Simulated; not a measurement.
What does this script print? It uses the Python package of the program (0.2.0).

Script `ch7bsite.py`:
```python
"""Cost of removing each kind of hydrogen from CH7BSiTe, fragments frozen."""

import logging
import sys

import dft as az

logging.basicConfig(stream=sys.stdout, format="[%(levelname)s] %(message)s")
log = logging.getLogger("dft_job")
log.setLevel(logging.INFO)


def total_energy(molecule, charge=0, unpaired=0):
    calc = molecule.calculation().basis(gaussian="def2-SVP").functional("hf")
    if charge:
        calc = calc.charge(charge)
    if unpaired:
        calc = calc.spin("collinear", total=unpaired)
    report = calc.run(threads=1, backend="cpu").report
    if report["published_state_doubts"]:
        print("  doubts:", report["published_state_doubts"])
    return report["free_energy_ev"]

def without(molecule, index):
    rest = az.Crystal.molecule()
    for i, site in enumerate(molecule.cartesian_sites):
        if i != index:
            rest = rest.atom(site.symbol, site.position_ang)
    return rest


def main() -> None:
    geometry = (
        az.Crystal.molecule()
        .atom("B", (-1.1114, 1.8252, -0.0052))
        .atom("Si", (-0.2243, 0.3862, 0.8096))
        .atom("C", (0.3984, -0.7501, -0.5294))
        .atom("Te", (1.5409, -2.3776, 0.3948))
        .atom("H", (-2.0931, 1.6555, -0.7253))
        .atom("H", (-0.7915, 2.9933, 0.1622))
        .atom("H", (0.9281, 0.9079, 1.6122))
        .atom("H", (-1.1069, -0.3332, 1.6754))
        .atom("H", (-0.4111, -1.1235, -1.0761))
        .atom("H", (1.1313, -0.1929, -1.15))
        .atom("H", (1.805, -3.0477, -1.1476))
    )

    whole = total_energy(geometry, 0)
    hydrogen = total_energy(az.Crystal.molecule().atom("H", (0, 0, 0)), 0, 1)
    log.info(f"E(molecule) = {whole:.5f} eV, E(H) = {hydrogen:.5f} eV")
    for index in [5, 7, 9]:
        radical = total_energy(without(geometry, index), 0, 1)
        log.info(f"H{index}: homolysis {(radical + hydrogen - whole):.3f} eV")


if __name__ == "__main__":
    main()
```

Output of `python ch7bsite.py`:
```text
[INFO] E(molecule) = -16934.87411 eV, E(H) = -13.58606 eV
[INFO] H5: homolysis 3.658 eV
[INFO] H7: homolysis 3.072 eV
[INFO] H9: homolysis 3.727 eV
```

What to keep in mind:
- Total energies depend on the basis set; only differences at equal settings carry meaning.
- The geometry is a force-field or estimated start, not a minimum of this method, and the basis set is short of its limit. All parts are taken at fixed geometry, without zero-point energy.
- def2 sets replace the cores of elements past krypton by effective core potentials.
- Hartree-Fock leaves correlation out, so bond, atomisation and ionisation energies come out well too low.
- The spin-orbit lowering of heavy atoms is left out.
- It ran for 30 s on 1 thread of Arm Neoverse V1 (shared host), peak memory 0.37 GiB.
